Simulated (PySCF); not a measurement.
# C2H10BN: the cost of one run

The runs use PySCF 2.14.0, with density-fitted response routines of our own; the level of theory stands in each step. All values are computed, except where a source is named. Atoms are numbered from 0 throughout.

### Step 1. Starting geometry

14 atoms, charge 0, multiplicity 1; geometry from: GFN2-xTB.

Bonds of the start (Å): B0–N1 1.65, N1–C2 1.46, N1–C3 1.46, B0–H4 1.19, B0–H5 1.19, B0–H6 1.19, N1–H7 1.02, C2–H8 1.09, C2–H9 1.09, C2–H10 1.09, C3–H11 1.09, C3–H12 1.09, C3–H13 1.09.

### Step 2. Geometry optimisation at PBE0-D3(BJ)/def2-SVP

The job: settings as JSON, then the geometry in Å.

```
{"job": {"xc": "PBE0", "basis": "def2-SVP", "d3": "d3bj", "grid": 1, "kind": "geom"}, "charge": 0, "multiplicity": 1}
B     -0.040310     1.493340    -0.475000
N      0.029400     0.058170     0.326520
C      1.201490    -0.718880    -0.051110
C     -1.194720    -0.714020     0.160680
H      0.979770     2.056000    -0.213370
H     -0.159430     1.232230    -1.630990
H     -0.993710     2.060010    -0.038950
H      0.117070     0.334560     1.300540
H      2.097380    -0.125800     0.115160
H      1.139010    -0.948750    -1.113370
H      1.269020    -1.651580     0.517190
H     -1.165280    -1.646630     0.732340
H     -2.045160    -0.117380     0.481290
H     -1.320450    -0.943750    -0.895990
```

Q: Estimate the wall time of this first job on 4 threads of Intel Xeon Platinum 8375C at 2.90GHz (Ice Lake), shared host.

About 8.7 s.
